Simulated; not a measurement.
# SrAl: what a guessed cell relaxes into, part 3 of 3

The task: take a trial cell of SrAl to zero force and stress.

DFT PBE, scalar-relativistic, plane waves, PAW. The steps go on from the part before.

## (4) Full relaxation

The end of the coarse run is the new start.

Contents of input.yaml:

```yaml
crystal:
  lattice:
    - [3.6732037059, 3.165e-07, 0.0]
    - [-1.836602127, 3.1810875643, 0.0]
    - [0.0, 0.0, 28.99474236]
  atoms:
    - { symbol: Sr, position: [0.0, 0.0, 0.2374300907] }
    - { symbol: Al, position: [0.0, 0.0, 0.3488831033] }
  periodic: [true, true, false]
basis:
  ecutwfc: 420
kpoints:
  mp_grid: { grid: [18, 18, 1] }
hamiltonian:
  xc: pbe
scf:
  occupations: { method: gaussian, width: 0.1 }
output:
  forces: true
  stress: true
  eigenvalues: true
  write_density: true
  write_potential: true
  elf: true
  volumetric_format: npy
relax:
  adjacent_minimum: "off"
  f_tol: 0.01
  max_steps: 80
  cell: { stress_2d_tol: 0.02 }
```

Launch:

```
dft run input.yaml --threads 1 --pin off --max-ram 2048MiB --backend cpu --events-out ev --progress --plain --runs-dir out
```

What it wrote:

```text
Warning: crystal.periodic: the lattice vector that does not repeat stood 0.000° off the slab's normal, 28.995 Å along it as the deck builds it. The run solves the slab on a vector along the normal, 30.263 Å long, with every atom where it was (on the deck's vector they left 25.76 Å outside them, and the widest stretch free of ions among them is 3.23 Å). A fractional position that the run reports is one of the run's cell, which starts as this one, and not of the deck's: it goes into a deck with that cell's vectors. The slab on that cell runs as it stands in a deck that lists each atom with its symbol and moment, types crystal.periodic and leaves out crystal.checkpoint, crystal.saddle_side, crystal.structure_sha256, crystal.space_group, crystal.setting, crystal.reduce_to_primitive, crystal.supercell, crystal.defects and each atom's wyckoff. Where those keys changed the vectors of the plane, lay the indices of each lattice_plane and lattice_line anew on these rows. Along the normal they count this vector already. An outside_sphere can name other atoms there (type this run's as sites). In the order of the run's atom list the slab is: crystal.lattice: [[3.6732037059, 3.165e-7, 0.0], [-1.836602127, 3.1810875643, 0.0], [0.0, -0.0, 30.263102771165666]]; position: [0.0, 0.0, 0.22747913062361674]; position: [0.0, 0.0, 0.33426102308250294];
Warning: RAYON_NUM_THREADS=1 ignored (pool sized by the plan → 1); use --threads N
crystal.periodic: the lattice vector that does not repeat stood 0.000° off the slab's normal, 28.995 Å along it as the deck builds it. The run solves the slab on a vector along the normal, 30.263 Å long, with every atom where it was (on the deck's vector they left 25.76 Å outside them, and the widest stretch free of ions among them is 3.23 Å). A fractional position that the run reports is one of the run's cell, which starts as this one, and not of the deck's: it goes into a deck with that cell's vectors. The slab on that cell runs as it stands in a deck that lists each atom with its symbol and moment, types crystal.periodic and leaves out crystal.checkpoint, crystal.saddle_side, crystal.structure_sha256, crystal.space_group, crystal.setting, crystal.reduce_to_primitive, crystal.supercell, crystal.defects and each atom's wyckoff. Where those keys changed the vectors of the plane, lay the indices of each lattice_plane and lattice_line anew on these rows. Along the normal they count this vector already. An outside_sphere can name other atoms there (type this run's as sites). In the order of the run's atom list the slab is: crystal.lattice: [[3.6732037059, 3.165e-7, 0.0], [-1.836602127, 3.1810875643, 0.0], [0.0, -0.0, 30.263102771165666]]; position: [0.0, 0.0, 0.22747913062361674]; position: [0.0, 0.0, 0.33426102308250294];
Engine: dft, aarch64-unknown-linux-gnu
Pseudopotentials: kind: paw
Pseudopotential: Sr, paw, valence charge 10, recommended cutoff 420 eV (normal), Sr.paw
Pseudopotential: Al, paw, valence charge 3, recommended cutoff 420 eV (normal), Al.paw
Functional definition: PBE
  parameter kappa = 0.804
  parameter beta = 0.06672455060314922
  exchange = pbe_x(kappa = kappa, mu = beta*pi^2/3)
  correlation = pbe_c(beta = beta)
Crystal: 2 atoms, lattice volume = 353.618 Å³
Basis set: ecut = 420 eV, 6869 PW (Γ), exchange–correlation on 50×50×432 points (8 copies of the dense FFT grid, shifted against one another)
Bands: 11, of which v1, the nominal top of the filled ones, is band 7 counted from 1 (6 counted from 0)
Symmetry: 12 space group operations
Space group: P6mm (ITA 183), of the structure as read, at distance tolerance 7.1e-5 Å
k-points: 37 of 324
Non-local potential: Sr, projectors of the file, l = 0: 3, l = 1: 2, l = 2: 2
Non-local potential: Al, projectors of the file, l = 0: 2, l = 1: 2, l = 2: 1
PAW form: soft (Blöchl's): semilocal exchange-correlation on the pseudo side does not see the compensation charge
PAW one-centre angular grid: Sr, 110 points (default); XC on 64 Gauss nodes
PAW one-centre angular grid: Al, 110 points (default); XC on 64 Gauss nodes
Initial density: superposition of atomic densities (neutral atoms: chi_scale 0, normalization atom), corrected by the library's trained network
Initial wavefunctions: pseudopotential atomic-orbital guess
Functional: x = pbe(κ = 0.804, μ = 0.2195149727645171), c = pbe(β = 0.06672455060314922)
SCF iter   1: F=—  HF=-4079.549592 eV  |F-HF|=—  |Δ(HF+E_count)|=         —  Δρ=1.31e-3  dr2=7.64e-2  ethr=1.77e-3  ⟨swp⟩=15.4  Hψ=5835  notcnv=0
preconditioner: auto → LDOS  [metal: Δε(μ)=0.042 eV  Ē_g=3.717 eV  σ=0.100 eV  W_gap=0.23  n_scr=14 (ndim 8)  ℏωp=4.4 eV  f_vac=0.706  D(μ)=2.32/eV (n_scr^D=10)  β→1.0]
SCF iter   2: F=—  HF=-4079.549541 eV  |F-HF|=—  |Δ(HF+E_count)|=   5.13e-5  Δρ=5.72e-4  dr2=4.31e-3  ethr=5.87e-4  ⟨swp⟩=2.6  Hψ=858  notcnv=0
SCF iter   3: F=—  HF=-4079.549650 eV  |F-HF|=—  |Δ(HF+E_count)|=   1.09e-4  Δρ=2.77e-4  dr2=1.06e-3  ethr=3.31e-5  ⟨swp⟩=2.9  Hψ=743  notcnv=0
SCF iter   4: F=—  HF=-4079.549631 eV  |F-HF|=—  |Δ(HF+E_count)|=   1.92e-5  Δρ=1.06e-4  dr2=1.13e-4  ethr=8.14e-6  ⟨swp⟩=2.3  Hψ=673  notcnv=0
SCF iter   5: F=—  HF=-4079.549621 eV  |F-HF|=—  |Δ(HF+E_count)|=   1.01e-5  Δρ=1.76e-5  dr2=3.07e-6  ethr=8.69e-7  ⟨swp⟩=2.6  Hψ=715  notcnv=0
SCF iter   6: F=—  HF=-4079.549673 eV  |F-HF|=—  |Δ(HF+E_count)|=   5.27e-5  Δρ=4.16e-6  dr2=2.51e-7  ethr=2.36e-8  ⟨swp⟩=2.8  Hψ=757  notcnv=0
SCF iter   7: F=-4079.549673 eV  HF=-4079.549673 eV  |F-HF|=7.76e-9  |Δ(HF+E_count)|=   4.39e-8  Δρ=1.15e-6  dr2=1.51e-8  ethr=7.69e-10  ⟨swp⟩=20.6  Hψ=4867  notcnv=0
SCF 1 converged in 7 iterations: F = -4079.549673 eV  dr2 = 1.51e-8
relax step   1: F+E_penalty+E_count = -4079.54967330 eV  Δ(F+E_penalty+E_count) = +0.000e0 eV  max|allowed force component| = 1.181e-1 eV/Å  Δτ_max = 0.0000 Å  P = -0.052 N/m  Ω = 353.618 Å³  fix = [c, alpha, beta]  reactions: c -0.000 N/m  (7 SCF iters, dr2 threshold 1.00e-7 eV, accepted)
Crystal: 2 atoms, lattice volume = 353.314 Å³
Initial density: handed on by an earlier stage of this run
Initial wavefunctions: those handed on with the density
iter 1 solved again at ethr=5.21e-5 eV; its pass at ethr=3.10e-3 eV (dr2=6.77e-3 eV) is discarded
SCF iter   1: F=—  HF=-4079.555188 eV  |F-HF|=—  |Δ(HF+E_count)|=         —  Δρ=5.05e-4  dr2=7.59e-3  ethr=5.21e-5  ⟨swp⟩=3.3  Hψ=4752  notcnv=0
preconditioner: auto → LDOS  [metal: Δε(μ)=0.015 eV  Ē_g=3.717 eV  σ=0.100 eV  W_gap=0.09  n_scr=14 (ndim 8)  ℏωp=4.4 eV  f_vac=0.693  D(μ)=2.29/eV (n_scr^D=10)  β→1.0]
SCF iter   2: F=—  HF=-4079.554092 eV  |F-HF|=—  |Δ(HF+E_count)|=   1.10e-3  Δρ=2.88e-4  dr2=9.67e-4  ethr=5.21e-5  ⟨swp⟩=2.8  Hψ=637  notcnv=0
SCF iter   3: F=—  HF=-4079.554082 eV  |F-HF|=—  |Δ(HF+E_count)|=   1.00e-5  Δρ=7.64e-5  dr2=1.09e-4  ethr=7.44e-6  ⟨swp⟩=2.7  Hψ=684  notcnv=0
SCF iter   4: F=—  HF=-4079.554114 eV  |F-HF|=—  |Δ(HF+E_count)|=   3.23e-5  Δρ=2.28e-5  dr2=5.10e-6  ethr=8.36e-7  ⟨swp⟩=2.5  Hψ=654  notcnv=0
SCF iter   5: F=—  HF=-4079.554114 eV  |F-HF|=—  |Δ(HF+E_count)|=   1.40e-7  Δρ=6.91e-6  dr2=4.59e-7  ethr=3.92e-8  ⟨swp⟩=2.8  Hψ=680  notcnv=0
SCF iter   6: F=-4079.554114 eV  HF=-4079.554114 eV  |F-HF|=3.28e-8  |Δ(HF+E_count)|=   1.70e-7  Δρ=1.64e-6  dr2=3.21e-8  ethr=1.54e-9  ⟨swp⟩=20.5  Hψ=4775  notcnv=0
SCF 2 converged in 6 iterations: F = -4079.554114 eV  dr2 = 3.21e-8
relax step   2: F+E_penalty+E_count = -4079.55411420 eV  Δ(F+E_penalty+E_count) = -4.441e-3 eV  max|allowed force component| = 2.103e-2 eV/Å  Δτ_max = 0.0324 Å  P = -0.035 N/m  Ω = 353.314 Å³  energy of the carried Pulay correction = +3.006e-6 eV  fix = [c, alpha, beta]  reactions: c -0.000 N/m  (6 SCF iters, dr2 threshold 2.00e-7 eV, accepted)
Crystal: 2 atoms, lattice volume = 353.062 Å³
iter 1 solved again at ethr=2.22e-6 eV; its pass at ethr=3.10e-3 eV (dr2=2.88e-4 eV) is discarded
SCF iter   1: F=—  HF=-4079.554303 eV  |F-HF|=—  |Δ(HF+E_count)|=         —  Δρ=1.11e-4  dr2=3.85e-4  ethr=2.22e-6  ⟨swp⟩=4.3  Hψ=4610  notcnv=0
preconditioner: auto → LDOS  [metal: Δε(μ)=0.012 eV  Ē_g=3.718 eV  σ=0.100 eV  W_gap=0.07  n_scr=14 (ndim 8)  ℏωp=4.4 eV  f_vac=0.693  D(μ)=2.28/eV (n_scr^D=10)  β→1.0]
SCF iter   2: F=—  HF=-4079.554253 eV  |F-HF|=—  |Δ(HF+E_count)|=   5.03e-5  Δρ=6.39e-5  dr2=5.02e-5  ethr=2.22e-6  ⟨swp⟩=2.9  Hψ=616  notcnv=0
SCF iter   3: F=—  HF=-4079.554230 eV  |F-HF|=—  |Δ(HF+E_count)|=   2.30e-5  Δρ=1.84e-5  dr2=6.30e-6  ethr=3.86e-7  ⟨swp⟩=2.6  Hψ=666  notcnv=0
SCF iter   4: F=—  HF=-4079.554296 eV  |F-HF|=—  |Δ(HF+E_count)|=   6.60e-5  Δρ=5.21e-6  dr2=2.75e-7  ethr=4.84e-8  ⟨swp⟩=2.6  Hψ=651  notcnv=0
SCF iter   5: F=-4079.554296 eV  HF=-4079.554296 eV  |F-HF|=1.33e-8  |Δ(HF+E_count)|=   5.95e-8  Δρ=1.64e-6  dr2=2.71e-8  ethr=2.13e-10  ⟨swp⟩=20.1  Hψ=4589  notcnv=0
SCF 3 converged in 5 iterations: F = -4079.554296 eV  dr2 = 2.71e-8
relax step   3: F+E_penalty+E_count = -4079.55429615 eV  Δ(F+E_penalty+E_count) = -1.820e-4 eV  max|allowed force component| = 2.200e-3 eV/Å  Δτ_max = 0.0071 Å  P = -0.026 N/m  Ω = 353.062 Å³  energy of the carried Pulay correction = +5.494e-6 eV  fix = [c, alpha, beta]  reactions: c -0.000 N/m  (5 SCF iters, dr2 threshold 2.76e-8 eV, accepted)
Crystal: 2 atoms, lattice volume = 352.594 Å³
Basis set: ecut = 420 eV, 6833 PW (Γ), exchange–correlation on 50×50×432 points (8 copies of the dense FFT grid, shifted against one another)
iter 1 solved again at ethr=1.94e-7 eV; its pass at ethr=3.10e-3 eV (dr2=2.52e-5 eV) is discarded
SCF iter   1: F=—  HF=-4079.554280 eV  |F-HF|=—  |Δ(HF+E_count)|=         —  Δρ=2.46e-5  dr2=2.66e-5  ethr=1.94e-7  ⟨swp⟩=3.3  Hψ=4749  notcnv=0
preconditioner: auto → LDOS  [metal: Δε(μ)=0.033 eV  Ē_g=3.739 eV  σ=0.100 eV  W_gap=0.18  n_scr=14 (ndim 8)  ℏωp=4.4 eV  f_vac=0.693  D(μ)=2.28/eV (n_scr^D=10)  β→1.0]
SCF iter   2: F=—  HF=-4079.554251 eV  |F-HF|=—  |Δ(HF+E_count)|=   2.89e-5  Δρ=6.91e-6  dr2=4.83e-7  ethr=1.94e-7  ⟨swp⟩=1.0  Hψ=407  notcnv=0
SCF iter   3: F=—  HF=-4079.554320 eV  |F-HF|=—  |Δ(HF+E_count)|=   6.89e-5  Δρ=2.07e-6  dr2=4.70e-8  ethr=3.72e-9  ⟨swp⟩=2.6  Hψ=660  notcnv=0
SCF iter   4: F=—  HF=-4079.554320 eV  |F-HF|=—  |Δ(HF+E_count)|=   3.17e-8  Δρ=8.61e-7  dr2=5.90e-9  ethr=3.61e-10  ⟨swp⟩=2.4  Hψ=670  notcnv=0
SCF iter   5: F=-4079.554320 eV  HF=-4079.554320 eV  |F-HF|=7.45e-10  |Δ(HF+E_count)|=   4.98e-9  Δρ=3.04e-7  dr2=7.04e-10  ethr=7.23e-12  ⟨swp⟩=14.5  Hψ=3549  notcnv=0
SCF 4 converged in 5 iterations: F = -4079.554320 eV  dr2 = 7.04e-10
relax step   4: F+E_penalty+E_count = -4079.55431962 eV  Δ(F+E_penalty+E_count) = -2.347e-5 eV  max|allowed force component| = 9.779e-4 eV/Å  Δτ_max = 0.0004 Å  P = -0.011 N/m  Ω = 352.594 Å³  energy of the carried Pulay correction = +1.013e-5 eV  fix = [c, alpha, beta]  reactions: c -0.000 N/m  (5 SCF iters, dr2 threshold 9.40e-10 eV, accepted)
Initial wavefunctions: pseudopotential atomic-orbital guess (no wavefunctions were taken with the density)
iter 1 solved again at ethr=1.93e-5 eV; its pass at ethr=3.10e-3 eV (dr2=2.51e-3 eV) is discarded
SCF iter   1: F=—  HF=-4079.554265 eV  |F-HF|=—  |Δ(HF+E_count)|=         —  Δρ=4.36e-6  dr2=1.16e-7  ethr=1.93e-5  ⟨swp⟩=4.1  Hψ=7076  notcnv=0
eigensolver tolerance schedule: the retry pair's looser diagonalisation over-reported the residual by 21615.08 of it (diagonalisation noise at an unbounded share of the residual, at the tolerance the schedule requests for it); recorded, not acted on — ethr = c·dr2/N_el stays at c = 1.0e-1
preconditioner: auto → LDOS  [metal: Δε(μ)=0.034 eV  Ē_g=3.740 eV  σ=0.100 eV  W_gap=0.19  n_scr=14 (ndim 8)  ℏωp=4.4 eV  f_vac=0.693  D(μ)=2.28/eV (n_scr^D=10)  β→1.0]
SCF iter   2: F=—  HF=-4079.554310 eV  |F-HF|=—  |Δ(HF+E_count)|=   4.55e-5  Δρ=5.15e-6  dr2=1.82e-7  ethr=8.94e-10  ⟨swp⟩=6.3  Hψ=1489  notcnv=0
SCF iter   3: F=—  HF=-4079.554310 eV  |F-HF|=—  |Δ(HF+E_count)|=   1.13e-8  Δρ=2.43e-6  dr2=3.20e-8  ethr=8.94e-10  ⟨swp⟩=1.6  Hψ=517  notcnv=0
SCF iter   4: F=—  HF=-4079.554310 eV  |F-HF|=—  |Δ(HF+E_count)|=   1.49e-9  Δρ=1.65e-6  dr2=1.72e-8  ethr=2.46e-10  ⟨swp⟩=1.2  Hψ=420  notcnv=0
SCF iter   5: F=—  HF=-4079.554310 eV  |F-HF|=—  |Δ(HF+E_count)|=  6.95e-10  Δρ=9.22e-7  dr2=5.37e-9  ethr=1.32e-10  ⟨swp⟩=1.6  Hψ=461  notcnv=0
SCF iter   6: F=—  HF=-4079.554310 eV  |F-HF|=—  |Δ(HF+E_count)|=  2.64e-10  Δρ=1.98e-7  dr2=2.56e-10  ethr=4.13e-11  ⟨swp⟩=2.7  Hψ=669  notcnv=0
SCF iter   7: F=—  HF=-4079.554310 eV  |F-HF|=—  |Δ(HF+E_count)|=  7.64e-11  Δρ=1.50e-7  dr2=1.20e-10  ethr=1.97e-12  ⟨swp⟩=2.5  Hψ=673  notcnv=0
SCF iter   8: F=—  HF=-4079.554310 eV  |F-HF|=—  |Δ(HF+E_count)|=  1.05e-11  Δρ=5.06e-8  dr2=1.65e-11  ethr=1.00e-12  ⟨swp⟩=2.2  Hψ=661  notcnv=0
SCF iter   9: F=-4079.554310 eV  HF=-4079.554310 eV  |F-HF|=1.36e-12  |Δ(HF+E_count)|=  1.36e-12  Δρ=1.35e-8  dr2=5.12e-13  ethr=1.00e-12  ⟨swp⟩=12.1  Hψ=3708  notcnv=0
SCF 5 converged in 9 iterations: F = -4079.554310 eV  dr2 = 5.12e-13
relax step   5: F+E_penalty+E_count = -4079.55431025 eV  Δ(F+E_penalty+E_count) = +9.375e-6 eV  max|allowed force component| = 9.728e-4 eV/Å  Δτ_max = 0.0000 Å  P = -0.011 N/m  Ω = 352.594 Å³  fix = [c, alpha, beta]  reactions: c -0.000 N/m  stress off target by 1.08e-2 N/m on what of the cell is left free  SCF on the basis re-selected at this cell (its energy is not comparable with the rows above)  (9 SCF iters)
basis re-selected at this cell: Δ(F+E_penalty+E_count) = +9.375e-6 eV, ΔP = -0.000 N/m vs the last step (what re-selecting the basis moved, of the pressure what is left beyond the Pulay correction that the steps carried, after the strain that the cell walked since its last selection, with what the two solves' SCF thresholds leave and, on support functions, any second-order correction that the steps lacked; it is no measure of the basis error at this ecutwfc). This SCF's stress stands 1.08e-2 N/m from its target on what of the cell is left free (relax.cell.stress_2d_tol is 2.00e-2 N/m) and its largest allowed force component is 9.73e-4 eV/Å (relax.f_tol is 1.00e-2 eV/Å): within both
SCF converged after 9 iterations
Free energy (F): -4079.554310 eV
Harris-Foulkes:  -4079.554310 eV  (|F-HF|=1.36e-12)
Internal energy: -4079.542927 eV  (E = F + TS)
E sigma→0 (E₀):  -4079.548619 eV
Entropy (-TS):   -0.011383 eV (-5.691 meV/atom)
Fermi energy:    -3.569256 eV
--- Per-component energies (eV) ---
  E_band       = -239.558652
  E_kinetic    = 259.769705
  E_local      = -8467.810985  (includes V_loc(G=0)·N_el)
  E_nonlocal   = 214.392247
  E_hartree    = 3991.103937
  E_xc         = -207.900121
  E_vxc        = -184.094602  (∫ρ·V_xc dr)
  E_paw        = -3161.711985  (= ΣΔE_a)
  E_vpaw       = -44.022897  (= ΣTr[D̂ρ^β])
  E_aug_tail   = -0.000003  (compensation charges beyond the density's cutoff)
  E_ewald      = 3292.614277
  E_smearing   = -0.011383  (= −TS)
  E_closure    = 0.000000  (closes the sum)
  Σ components = -4079.554310   (vs F -4079.554310, Δ=0.00e0)
--- Forces (eV/Å), atoms counted from 1 ---
  atom   1  Sr     0.00000000    -0.00000000    -0.00097297
  atom   2  Al    -0.00000000     0.00000000     0.00097270
  max |Σ_I F_I| component: 2.66e-7 eV/Å
--- 2D stress c σ (N/m, compression-positive) ---
       -0.010816      -0.000000      -0.000000
       -0.000000      -0.010816       0.000000
       -0.000000       0.000000      -0.000000
  P = ½ c Tr σ = -0.0108 N/m
--- Band table (eV; the first three rows and the last of 37) ---
  k-point 0: bands = ["-39.9038", "-21.9853", "-21.6036", "-21.6036", "-9.3564", "-6.3495", "-4.1626", "-3.0815", "-0.6997", "-0.6747", "-0.6747"]
  k-point 1: bands = ["-39.9018", "-21.9823", "-21.6242", "-21.6081", "-9.3133", "-6.2797", "-4.1294", "-3.0445", "-0.7933", "-0.6641", "-0.6070"]
  k-point 2: bands = ["-39.8961", "-21.9735", "-21.6828", "-21.6210", "-9.1848", "-6.0763", "-4.0322", "-2.9378", "-1.0948 (-1.0948°)", "-0.5699", "-0.4060"]
  k-point 36: bands = ["-39.8281", "-22.0498", "-22.0498", "-21.8708", "-6.0873", "-3.8350", "-3.8350", "-2.4690", "-2.4690", "-1.9317", "-1.4996"]
  ° read free of the cell's end (the report's vacuum.weakly_bound_levels)
--- Relaxed structure (4 steps of the walk, 4 accepted, 1 SCFs on fresh bases) ---
  F+E_penalty+E_count = -4079.55431025 eV   max|allowed force component| = 9.728e-4 eV/Å   (the final SCF, on the basis selected at the relaxed cell)
  cell:  # Å, volume = 352.5940 Å³
    - [3.6678825549558525, 3.1601438604960443e-7, -1.4554340166201784e-84]
    - [-1.8339415511544124, 3.176479312682348, 1.9622543945484196e-84]
    - [-1.1991154443190171e-83, 1.1744702368021177e-83, 30.263102771165666]
  atoms:
    - { symbol: Sr, position: [1.1618422527974482e-19, 2.323684158834767e-19, 0.226159111233581] }
    - { symbol: Al, position: [-1.1618422527974482e-19, -2.323684158834767e-19, 0.33558104247253884] }
```

It took 2 min on 1 thread of Arm Neoverse V1, shared host; peak memory 0.55 GiB.

Step by step:

```
step  energy from step 1 (eV/cell)  largest force component (eV/Å)  area (Å²)
   1                        0.0000                          0.1181     11.685
   2                       -0.0044                          0.0210     11.675
   3                       -0.0046                          0.0022     11.666
   4                       -0.0046                          0.0010     11.651
   5                       -0.0046                          0.0010     11.651
```

Step 1 is the start. The plane-wave basis is chosen anew at step 5, where the geometry repeats and the energy can jump. The program itself set the box along c to 30.3 Å, to cut off the images.

```
                                               before          after
                                 a (Å)          3.673          3.668
                                 b (Å)          3.673          3.668
                                 γ (°)          120.0          120.0
                        area (Å²/atom)           5.84           5.83
thickness between outermost nuclei (Å)           3.23           3.31
                 shortest distance (Å)          3.232          3.311
                           layer group  p6mm (No. 77)  p6mm (No. 77)
```

Density in a lattice plane of the grid's cell (edges 3.67 and 30.26 Å, at 0.000 of the third edge), which holds Sr and Al.

Ten even steps from '0' (0.00 e/Å³) to '9' (1.73 e/Å³):
```
000000
000000
000000
000000
000000
000000
000000
000000
000000
000000
000000
000000
000000
100000
940004
830003
000000
000000
000000
000000
```
Columns run along the first of these edges and rows up along the second, over one cell in 6 and 20 even steps from the bottom left corner. Atoms in the plane (fractional): Sr at (0.00, 0.23), Al at (1.00, 0.34).

ELF in the same plane.

Ten even steps from ' ' (0.00) to '@' (0.87):
```
            
            
            
            
            
            
            
            
            
            
            
##**::  ::**
++%%%%--%%%%
@@@@**--**@@
@@%%..::..%%
@@%%..==..%%
  ..::--::..
            
            
            
```
Columns run along the first of these edges and rows up along the second, over one cell in 6 and 20 even steps from the bottom left corner. Atoms in the plane (fractional): Sr at (0.00, 0.23), Al at (1.00, 0.34).

Both are smooth fields of the valence electrons: close to the nuclei they are not physical.

Maxima of ELF outside the ion cores: 0.94 beside Al, off the lines to its neighbours, 1.2 Å from Al; 0.86 in the shell around Al, 1.0 Å from Al; 0.68 between the atoms, 2.3 Å from Sr.

## (5) Summary of results

This closing draws on all 3 parts. Changes of volume or cell count from the first structure of part 1.

```
                              quantity                                 value
symmetry at the end (tolerance 0.05 Å)             layer group p6mm (No. 77)
                          relaxed cell  a = 3.668 Å, b = 3.668 Å, γ = 120.0°
                                  area                          5.83 Å²/atom
    thickness between outermost nuclei                                3.31 Å
              energy over the elements                         +1.09 eV/atom
                       gap on the mesh                          none (metal)
```

**Reading.** The layer group p6mm (No. 77) is kept, and the area per atom grows by 19.8 % from the first guess. With a positive formation energy it can't be a ground state. No finished test with a distortion of lower symmetry is shown, so the end may be a saddle point. 
